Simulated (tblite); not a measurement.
**One shape, several levels: SnCl4 (tin tetrachloride)**

Wanted: a comparison of 3 runs (GFN2-xTB, IPEA1-xTB, GFN1-xTB) of SnCl4 (tin tetrachloride). 

The calculation is run with tblite 0.8.0.

15 further runs of the same task are left out: 15 set aside as unsound or not needed.

## 1. The system as given

SnCl4: 5 atoms, total charge 0, spin state singlet. SMILES: `[Cl][Sn]([Cl])([Cl])[Cl]`. The Sn2–Cl4 distance was set to 3.473 Å, away from the relaxed value. At this shape a bond of the SMILES string is far longer than usual.

Bond lengths: Cl1–Sn2 2.316 Å, Sn2–Cl3 2.317 Å, Sn2–Cl5 2.316 Å. Angles: Cl1–Sn2–Cl3 109.4°, Cl1–Sn2–Cl5 109.3°, Cl3–Sn2–Cl5 109.4°.

## 2. Energy and forces at GFN2-xTB (run 1)

start.xyz reads:

```xyz
5

Cl    -0.419051     0.215976     2.874406
Sn     0.689509     0.377656     0.847246
Cl     2.613799    -0.910844     0.917396
Cl    -1.380640    -0.757650    -1.700180
Cl     1.256659     2.588646     0.457786
```

script.py reads:

```python
"""GFN2-xTB energy and gradient with ASE"""
import json
import numpy as np
from ase.io import read
from tblite.ase import TBLite
from ase.units import Debye

molecule = read("start.xyz")
start = molecule.get_positions()

molecule.calc = TBLite(
    method="GFN2-xTB",
    charge=0,
    multiplicity=1,
    accuracy=0.1,
    verbosity=0,
)
print(f"Energy: {molecule.get_potential_energy():.6f} eV")
print(f"Dipole: {np.linalg.norm(molecule.get_dipole_moment()) / Debye:.4f} D")
for a, q in zip(molecule, molecule.get_charges()):
    print(f"{a.symbol}{a.index + 1} {q:+.4f}")
print("Forces (eV/angstrom):")
for a, F in zip(molecule, molecule.get_forces()):
    print(f"{a.symbol:<2} {F[0]:11.6f} {F[1]:11.6f} {F[2]:11.6f}")
json.dump(dict(energy=molecule.get_potential_energy(), forces=molecule.get_forces().tolist(), dipole=molecule.get_dipole_moment().tolist(), charges=molecule.get_charges().tolist(),
               symbols=molecule.get_chemical_symbols(), start=start.tolist(), final=molecule.positions.tolist()), open("results.json", "w"))
```

Started as:

```bash
python script.py
```

What it wrote:

```text
Energy: -555.186350 eV
Dipole: 2.0322 D
Cl1 -0.0812
Sn2 +0.4969
Cl3 -0.0814
Cl4 -0.2533
Cl5 -0.0810
Forces (eV/angstrom):
Cl   -0.195254   -0.022790    0.406114
Sn   -0.933471   -0.523139   -1.151962
Cl    0.376695   -0.232371    0.032554
Cl    0.625713    0.342933    0.769547
Cl    0.126318    0.435367   -0.056253
```

Wall time 1.7 s (1 thread of Intel Xeon at 2.50GHz (Skylake/Cascade Lake), shared host); peak memory 0.087 GiB.

## 3. Energy and forces at IPEA1-xTB (run 2)

script.py reads:

```python
import json
import numpy as np
from ase import Atoms
from ase.units import Bohr
from tblite.ase import TBLite
from ase.units import kJ, mol as mol_
from ase.units import Debye

molecule = Atoms(["Cl", "Sn", "Cl", "Cl", "Cl"], positions=Bohr * np.array([
    [-0.791892, 0.408135, 5.431840],
    [1.302983, 0.713666, 1.601063],
    [4.939364, -1.721246, 1.733627],
    [-2.609031, -1.431751, -3.212875],
    [2.374741, 4.891832, 0.865090],
]))
start = molecule.get_positions()

molecule.calc = TBLite(method="IPEA1-xTB", charge=0, accuracy=0.1, spin_polarization=1.0)
print(f"Energy: {molecule.get_potential_energy() / (kJ / mol_):.6f} kJ/mol")
print(f"Dipole: {np.linalg.norm(molecule.get_dipole_moment()) / Debye:.4f} D")
print("Charges:", np.round(molecule.get_charges(), 4))
print("Forces (eV/angstrom):")
for a, F in zip(molecule, molecule.get_forces()):
    print(f"{a.symbol:<2} {F[0]:11.6f} {F[1]:11.6f} {F[2]:11.6f}")
json.dump(dict(energy=molecule.get_potential_energy(), forces=molecule.get_forces().tolist(), dipole=molecule.get_dipole_moment().tolist(), charges=molecule.get_charges().tolist(),
               symbols=molecule.get_chemical_symbols(), start=start.tolist(), final=molecule.positions.tolist()), open("results.json", "w"))
```

Started as:

```bash
python script.py
```

What it wrote:

```text
------------------------------------------------------------
  cycle        total energy    energy error   density error
------------------------------------------------------------
      1     -19.95259890634  -1.9965349E+01   2.7353245E-01
      2     -19.99024657637  -3.7647670E-02   1.2694577E-01
      3     -19.99044538469  -1.9880831E-04   7.6476536E-02
      4     -19.98983143623   6.1394846E-04   3.5565683E-02
      5     -19.99232746543  -2.4960292E-03   2.3811125E-02
      6     -19.99337813450  -1.0506691E-03   2.3490658E-03
      7     -19.99338359473  -5.4602313E-06   1.6298811E-03
      8     -19.99338844851  -4.8537756E-06   8.1764524E-05
      9     -19.99338845582  -7.3140320E-09   4.9939830E-05
     10     -19.99338845981  -3.9873171E-09   1.9430966E-05
     11     -19.99338846052  -7.1320017E-10   3.1941436E-07
------------------------------------------------------------

 total:                                   0.020 sec
Energy: -52492.634181 kJ/mol
Dipole: 5.0347 D
Charges: [ 0.0221  0.25    0.0219 -0.3164  0.0223]
Forces (eV/angstrom):
Cl    0.127424    0.034307   -0.107239
Sn   -1.271078   -0.711093   -1.567246
Cl   -0.116774    0.128668    0.044522
Cl    1.260819    0.691180    1.551042
Cl   -0.000391   -0.143061    0.078921
```

Run time: 0.41 s. Hardware: 1 thread of Intel Xeon at 2.50GHz (Skylake/Cascade Lake), shared host.

## 4. Energy and forces at GFN1-xTB (run 3)

input.xyz reads:

```xyz
5

Cl    -0.419051     0.215976     2.874406
Sn     0.689509     0.377656     0.847246
Cl     2.613799    -0.910844     0.917396
Cl    -1.380640    -0.757650    -1.700180
Cl     1.256659     2.588646     0.457786
```

job.py reads:

```python
# GFN1-xTB energy and gradient
import json
import numpy as np
from tblite.interface import Calculator
from tblite.interface import symbols_to_numbers

symbols = list(map(str, np.loadtxt("input.xyz", skiprows=2, usecols=0, dtype=str, ndmin=1)))
numbers = np.array(symbols_to_numbers(symbols))
positions = np.loadtxt("input.xyz", skiprows=2, usecols=(1, 2, 3), ndmin=2) / 0.52917721

xtb = Calculator("GFN1-xTB", numbers, positions, charge=0, uhf=0)
xtb.set("accuracy", 0.1)
xtb.add("spin-polarization", 1.0)
result = xtb.singlepoint()

print(f"total energy: {result.get('energy') * 627.5095:.8f} kcal/mol")
eps = np.atleast_2d(result.get("orbital-energies")) * 27.211386
occ = np.atleast_2d(result.get("orbital-occupations"))
filled = occ.sum(axis=0) if eps.shape[0] == 1 else occ[0]
homo = np.nonzero(filled > 0.5)[0].max()
print(f"HOMO {eps[0, homo]:.4f} eV")
if homo + 1 < eps.shape[1]:
    print(f"LUMO {eps[0, homo + 1]:.4f} eV, gap {eps[0, homo + 1] - eps[0, homo]:.4f} eV")
mu = result.get("dipole") * 2.541746
print(f"|mu|: {np.linalg.norm(mu):.4f} D, components " + " ".join(f"{c:.4f}" for c in mu))
q = result.get("charges")
g = result.get("gradient")
print("atom     charge      dE/dx        dE/dy        dE/dz   (Eh/bohr)")
for i, s in enumerate(symbols):
    print(f"{s:<2}{i + 1:<3} {q[i]:9.4f} {g[i, 0]:12.7f} {g[i, 1]:12.7f} {g[i, 2]:12.7f}")
print(f"gradient norm {np.linalg.norm(g):.6f} Eh/bohr")
out = {k: np.asarray(result.get(k)).tolist() for k in ("energy", "gradient", "charges", "dipole", "orbital-energies", "orbital-occupations")}
out.update(symbols=symbols, positions=(positions * 0.529177210903).tolist())
json.dump(out, open("results.json", "w"))
```

Started as:

```bash
python job.py
```

What it wrote:

```text
------------------------------------------------------------
  cycle        total energy    energy error   density error
------------------------------------------------------------
      1     -19.48493205847  -1.9493673E+01   2.5891536E-01
      2     -19.48559151284  -6.5945437E-04   1.7252740E-01
      3     -19.51838150617  -3.2789993E-02   1.2228507E-01
      4     -19.52945615943  -1.1074653E-02   5.4088948E-02
      5     -19.53526905727  -5.8128978E-03   2.5749013E-03
      6     -19.53528171388  -1.2656611E-05   6.2007346E-04
      7     -19.53527853257   3.1813022E-06   1.3911134E-03
      8     -19.53528253820  -4.0056261E-06   5.9221730E-05
      9     -19.53528254536  -7.1555597E-09   8.2089504E-06
     10     -19.53528254548  -1.2163426E-10   2.3871512E-06
     11     -19.53528254549  -1.1688428E-11   2.0900376E-08
------------------------------------------------------------

 total:                                   0.036 sec
total energy: -12258.57538248 kcal/mol
HOMO -12.0635 eV
LUMO -11.5597 eV, gap 0.5039 eV
|mu|: 3.1982 D, components 1.9087 1.0480 2.3424
atom     charge      dE/dx        dE/dy        dE/dz   (Eh/bohr)
Cl1     -0.0374    0.0026364    0.0006065   -0.0032899
Sn2      0.3830    0.0189689    0.0106809    0.0234288
Cl3     -0.0376   -0.0030424    0.0026431    0.0004948
Cl4     -0.2711   -0.0179206   -0.0098229   -0.0220437
Cl5     -0.0371   -0.0006423   -0.0041076    0.0014099
gradient norm 0.044500 Eh/bohr
```

Run time: 0.47 s. Hardware: 1 thread of Intel Xeon at 2.50GHz (Skylake/Cascade Lake), shared host.

## 5. All runs side by side

```tsv
run	level	spin polarization	energy (Eh)	dipole moment (D)	largest force (eV/Å)	wall time
1	GFN2-xTB	–	-20.402722	2.03	1.572	1.7 s
2	IPEA1-xTB	1	-19.993388	5.03	2.140	0.41 s
3	GFN1-xTB	1	-19.535283	3.20	1.645	0.47 s
```

## 6. What came out

| quantity | value |
| --- | --- |
| run 3: total energy | -19.53528 Eh |
| run 3: dipole moment | 3.20 D |
| run 3: HOMO energy | -12.06 eV |
| run 3: LUMO energy | -11.56 eV |
| run 3: HOMO–LUMO gap | 0.50 eV |
| run 3: largest force on an atom | 1.645 eV/Å |

In words: The dipole moment (its size) runs from 2.03 D (GFN2-xTB) to 5.03 D (IPEA1-xTB). Force-field and semi-empirical energies have zeros of their own, so their totals don't compare. All runs together took 2.6 s, the longest 1.7 s.
